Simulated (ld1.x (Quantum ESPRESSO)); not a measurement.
# An ultrasoft potential for Ra, from input to tests

Aim: build the potential from the settings below, then test how well it stands in for the atom: other configurations, scattering, ghost states and the plane-wave cutoff that it needs.

Method: ld1.x (Quantum ESPRESSO) 7.5, PBE, scalar-relativistic.

## (1) Starting point

Typed settings, in words:

```json
{
  "element": "radium (Ra, Z = 88)",
  "type": "ultrasoft",
  "frozen core": "[Xe] 4f14 5d10",
  "valence charge": "10",
  "reference configuration": "6s2 6p6 6d0 7s2 7p0",
  "partial waves": "6s (bound): rcut 2.10, rcutus 2.60 bohr; 7s (bound): rcut 2.10, rcutus 2.60 bohr; 6p (bound): rcut 2.95, rcutus 3.50 bohr; 7p (bound, empty): rcut 2.95, rcutus 3.50 bohr; 6d (bound, empty): rcut 3.75, rcutus 4.45 bohr; 6d channel at 1.3 Ry: rcut 3.75, rcutus 4.45 bohr",
  "local potential": "all-electron potential smoothed inside 2.70 bohr (lloc = -1)",
  "core correction": "Bessel-smoothed model core inside 1.55 bohr",
  "augmentation charge": "built from norm-conserving waves at rcut, not smoothed further"
}
```

The nodes and maxima of the atom's own shells, from an earlier all-electron run, set the scale for the radii.

All-electron outer shells of the reference configuration (PBE, scalar-relativistic, ld1.x):

```
shell  level (eV)  outermost node (bohr)  outermost maximum (bohr)
   5p     -159.62                   0.43                      0.77
   5d      -69.20                   0.46                      0.88
   6s      -34.97                   0.86                      1.53
   6p      -16.58                   0.98                      1.84
   7s       -3.28                   2.00                      4.10
   6d       -1.31                   1.22                      3.03
   7p       -1.01                   2.56                      5.74
```

## (2) The generation run

Contents of Ra.in:

```
 &input
   title='Ra', zed=88., rel=1, dft='PBE', iswitch=3,
   config='[Rn] 6d0 7s2 7p0',
   nld=3, rlderiv=4.85, eminld=-5.0, emaxld=5.0, deld=0.02
 /
 &inputp
   pseudotype=3, tm=.true., lloc=-1, rcloc=2.70,
   nlcc=.true., new_core_ps=.true., rcore=1.55,
   file_pseudopw='Ra.UPF', file_wfcaegen='ae.wfc', file_wfcncgen='nc.wfc', file_beta='beta', file_chi='chi', file_wfcusgen='us.wfc'
 /
6
6S  1  0   2.00   0.00  2.10  2.60  0.0
7S  2  0   2.00   0.00  2.10  2.60  0.0
6P  2  1   6.00   0.00  2.95  3.50  0.0
7P  3  1   0.00   0.00  2.95  3.50  0.0
6D  3  2   0.00   0.00  3.75  4.45  0.0
6D  3  2   0.00   1.30  3.75  4.45  0.0
 &test
   configts(1)='6s2 6p6 6d0 7s2 7p0'
 /
```

Run with:

```bash
ld1.x < Ra.in > Ra.out
```

Output in Ra.out (without the banner and most projector matrices):

```text
     Program LD1 v.7.5
     --------------------------- All-electron run ----------------------------

     Ra
     scalar relativistic calculation

     atomic number is 88.00
     dft =PBE   lsd =0 sic =0 latt =0  beta=0.20 tr2=1.0E-14
     Exchange-correlation= PBE
                           (   1   4   3   4   0   0   0)
     mesh =1287 r(mesh) =  99.25211 a.u. xmin = -7.00 dx = 0.01250
     1 Ry =  13.60569312 eV, c = 137.03599908

     n l     nl                  e(Ry)          e(Ha)          e(eV)
     1 0     1S 1( 2.00)     -7661.8001     -3830.9000   -104244.1007
     2 0     2S 1( 2.00)     -1408.0449      -704.0224    -19157.4268
     2 1     2P 1( 6.00)     -1185.7713      -592.8857    -16133.2409
     3 0     3S 1( 2.00)      -349.2708      -174.6354     -4752.0714
     3 1     3P 1( 6.00)      -286.8596      -143.4298     -3902.9231
     4 0     4S 1( 2.00)       -85.6922       -42.8461     -1165.9011
     4 1     4P 1( 6.00)       -65.2820       -32.6410      -888.2063
     3 2     3D 1(10.00)      -229.1484      -114.5742     -3117.7227
     5 0     5S 1( 2.00)       -17.8199        -8.9100      -242.4524
     5 1     5P 1( 6.00)       -11.7318        -5.8659      -159.6188
     4 2     4D 1(10.00)       -43.5338       -21.7669      -592.3069
     6 0     6S 1( 2.00)        -2.5699        -1.2850       -34.9655
     5 2     5D 1(10.00)        -5.0862        -2.5431       -69.2018
     4 3     4F 1(14.00)       -20.0286       -10.0143      -272.5029
     6 1     6P 1( 6.00)        -1.2185        -0.6093       -16.5790
     6 2     6D 1( 0.00)        -0.0964        -0.0482        -1.3116
     7 0     7S 1( 2.00)        -0.2412        -0.1206        -3.2814
     7 1     7P 1( 0.00)        -0.0741        -0.0371        -1.0087

     final scf error:  9.0E-16 reached in  35 iterations

     Etot =  -49948.629694 Ry,  -24974.314847 Ha, -679585.727526 eV

     Ekin =   57794.692121 Ry,   28897.346060 Ha,  786336.845134 eV
     Encl = -125675.026770 Ry,  -62837.513385 Ha,-1709895.847462 eV
     Eh   =   18804.243937 Ry,    9402.121968 Ha,  255844.772416 eV
     Exc  =    -872.538981 Ry,    -436.269491 Ha,  -11871.497613 eV

     normalization and overlap integrals

     s(1S/1S) =  1.000000  <r> =   0.0145  <r2> =    0.0003  r(max) =   0.0087
     s(2S/2S) =  1.000000  <r> =   0.0612  <r2> =    0.0044  r(max) =   0.0516
     s(2P/2P) =  1.000000  <r> =   0.0564  <r2> =    0.0039  r(max) =   0.0438
     s(3S/3S) =  1.000000  <r> =   0.1578  <r2> =    0.0285  r(max) =   0.1455
     s(3P/3P) =  1.000000  <r> =   0.1611  <r2> =    0.0301  r(max) =   0.1474
     s(4S/4S) =  1.000000  <r> =   0.3438  <r2> =    0.1333  r(max) =   0.3239
     s(4P/4P) =  1.000000  <r> =   0.3687  <r2> =    0.1543  r(max) =   0.3448
     s(3D/3D) =  1.000000  <r> =   0.1463  <r2> =    0.0250  r(max) =   0.1207
     s(5S/5S) =  1.000000  <r> =   0.7314  <r2> =    0.5980  r(max) =   0.6857
     s(5P/5P) =  1.000000  <r> =   0.8256  <r2> =    0.7653  r(max) =   0.7673
     s(4D/4D) =  1.000000  <r> =   0.3842  <r2> =    0.1700  r(max) =   0.3491
     s(6S/6S) =  1.000000  <r> =   1.6739  <r2> =    3.1346  r(max) =   1.5260
     s(5D/5D) =  1.000000  <r> =   0.9957  <r2> =    1.1296  r(max) =   0.8804
     s(4F/4F) =  1.000000  <r> =   0.3877  <r2> =    0.1772  r(max) =   0.3081
     s(6P/6P) =  1.000000  <r> =   2.0958  <r2> =    4.9617  r(max) =   1.8407
     s(6D/6D) =  1.000000  <r> =   4.3018  <r2> =   22.5470  r(max) =   3.0349
     s(7S/7S) =  1.000000  <r> =   4.7377  <r2> =   25.3693  r(max) =   4.0966
     s(7P/7P) =  1.000000  <r> =   6.9204  <r2> =   54.6808  r(max) =   5.7412

     ------------------------ End of All-electron run ------------------------

     --------------------- Generating US pseudopotential ---------------------

      Generating local potential from pseudized AE potential:
      Matching radius rcloc =   2.7000

      Local pseudo, rcloc= 2.712 Estimated cut-off energy=     3.42 Ry

      Computing core charge for nlcc:

       r > 1.56 : true rho core
      Core charge pseudized with two Bessel functions
      Integrated core pseudo-charge :  16.11

      Wfc   6S  rcut= 2.112  Using Troullier-Martins method
      Wfc-us  6S rcutus= 2.580  Estimated cut-off energy=     8.27 Ry

      Wfc   7S  rcut= 2.112  Using Troullier-Martins method
      Wfc-us  7S rcutus= 2.580  Estimated cut-off energy=    16.44 Ry

      Wfc   6P  rcut= 2.923  Using Troullier-Martins method
      Wfc-us  6P rcutus= 3.482  Estimated cut-off energy=     7.14 Ry

      Wfc   7P  rcut= 2.923  Using Troullier-Martins method
      Wfc-us  7P rcutus= 3.482  Estimated cut-off energy=    13.28 Ry

      Wfc   6D  rcut= 3.753  Using Troullier-Martins method
      Wfc-us  6D rcutus= 4.471  Estimated cut-off energy=     5.71 Ry

      Wfc   6D  rcut= 3.753  Using Troullier-Martins method
      Wfc-us  6D rcutus= 4.471  Estimated cut-off energy=     5.67 Ry

     ------------------- End of pseudopotential generation -------------------

     [... the all-electron block is printed once more ...]


     Computing logarithmic derivative in   4.84978

       Warning: n=2, l=1 expected 0 nodes, found 1
       Setting wfc to zero for this iteration
       (This warning will only be printed once per wavefunction)

     Computing logarithmic derivative in   4.84978
     Computing the partial wave expansion
     R is outside the sphere for l=    0 j= 0.00
     R is outside the sphere for l=    0 j= 0.00
     R is outside the sphere for l=    1 j= 0.00
     R is outside the sphere for l=    1 j= 0.00
     R is outside the sphere for l=    2 j= 0.00
     R is outside the sphere for l=    2 j= 0.00

     ---------------------- Testing the pseudopotential ----------------------

     Ra
     scalar relativistic calculation

     atomic number is 88.00   valence charge is 10.00
     dft =PBE   lsd =0 sic =0 latt =0  beta=0.20 tr2=1.0E-14
     mesh =1287 r(mesh) =  99.25211 xmin = -7.00 dx = 0.01250

     n l     nl             e AE (Ry)        e PS (Ry)    De AE-PS (Ry)
     1 0     6S   1( 2.00)       -2.56992       -2.67788        0.10796  !
     2 1     6P   1( 6.00)       -1.21853       -1.31222        0.09368  !
     3 2     6D   1( 0.00)       -0.09640       -0.12532        0.02892  !
     2 0     7S   1( 2.00)       -0.24118       -0.22147       -0.01971  !
     3 1     7P   1( 0.00)       -0.07414       -0.08163        0.00749  !

     eps = 2.1E-15  iter = 24

     Etot =  -49948.629694 Ry,  -24974.314847 Ha, -679585.727526 eV
     Etotps =   -79.872846 Ry,     -39.936423 Ha,   -1086.725425 eV

     Ekin =      10.381386 Ry,       5.190693 Ha,     141.245956 eV
     Encl =     -90.490473 Ry,     -45.245236 Ha,   -1231.185606 eV
     Ehrt =      36.584691 Ry,      18.292346 Ha,     497.760084 eV
     Ecxc =     -39.921126 Ry,     -19.960563 Ha,    -543.154592 eV
     (Ecc =     -31.008234 Ry,     -15.504117 Ha,    -421.888518 eV)
     Epseu=       3.572676 Ry,       1.786338 Ha,      48.608733 eV

     ---------------------- End of pseudopotential test ----------------------
```

It took 3 s on 1 thread of Neoverse-V1, shared host. This counts the later configuration tests of the new file too.

All-electron and pseudo partial waves u(r) = r·R(r), from the program's wave files:

| r (bohr) | 6d AE | 6d PS | 7s AE | 7s PS |
| --- | --- | --- | --- | --- |
| 0.222 | 0.0880 | 0.0007 | -0.0803 | -0.1845 |
| 0.445 | 0.0049 | 0.0054 | 0.0778 | -0.3388 |
| 0.668 | -0.1867 | 0.0175 | 0.1327 | -0.4380 |
| 0.890 | -0.1850 | 0.0393 | -0.0492 | -0.4709 |
| 1.112 | -0.0708 | 0.0720 | -0.2035 | -0.4404 |
| 1.335 | 0.0716 | 0.1151 | -0.2503 | -0.3593 |
| 1.558 | 0.2016 | 0.1668 | -0.2074 | -0.2466 |
| 1.780 | 0.3057 | 0.2236 | -0.1131 | -0.1213 |
| 2.002 | 0.3829 | 0.2819 | 0.0020 | 0.0031 |
| 2.225 | 0.4366 | 0.3381 | 0.1180 | 0.1194 |
| 2.448 | 0.4709 | 0.3880 | 0.2231 | 0.2233 |
| 2.670 | 0.4903 | 0.4287 | 0.3117 | 0.3117 |
| 2.892 | 0.4989 | 0.4584 | 0.3829 | 0.3829 |
| 3.115 | 0.4997 | 0.4769 | 0.4376 | 0.4376 |
| 3.338 | 0.4949 | 0.4845 | 0.4773 | 0.4773 |
| 3.560 | 0.4864 | 0.4831 | 0.5039 | 0.5039 |
| 3.782 | 0.4753 | 0.4750 | 0.5196 | 0.5196 |
| 4.005 | 0.4623 | 0.4626 | 0.5263 | 0.5263 |
| 4.228 | 0.4478 | 0.4479 | 0.5254 | 0.5254 |
| 4.450 | 0.4323 | 0.4323 | 0.5181 | 0.5181 |
| 4.672 | 0.4159 | 0.4159 | 0.5059 | 0.5059 |
| 4.895 | 0.3988 | 0.3988 | 0.4895 | 0.4895 |
| 5.118 | 0.3813 | 0.3813 | 0.4699 | 0.4699 |
| 5.340 | 0.3635 | 0.3635 | 0.4482 | 0.4482 |
| 5.562 | 0.3457 | 0.3457 | 0.4249 | 0.4249 |
| 5.785 | 0.3280 | 0.3280 | 0.4006 | 0.4006 |

(Part 1 of 2 ends here.)
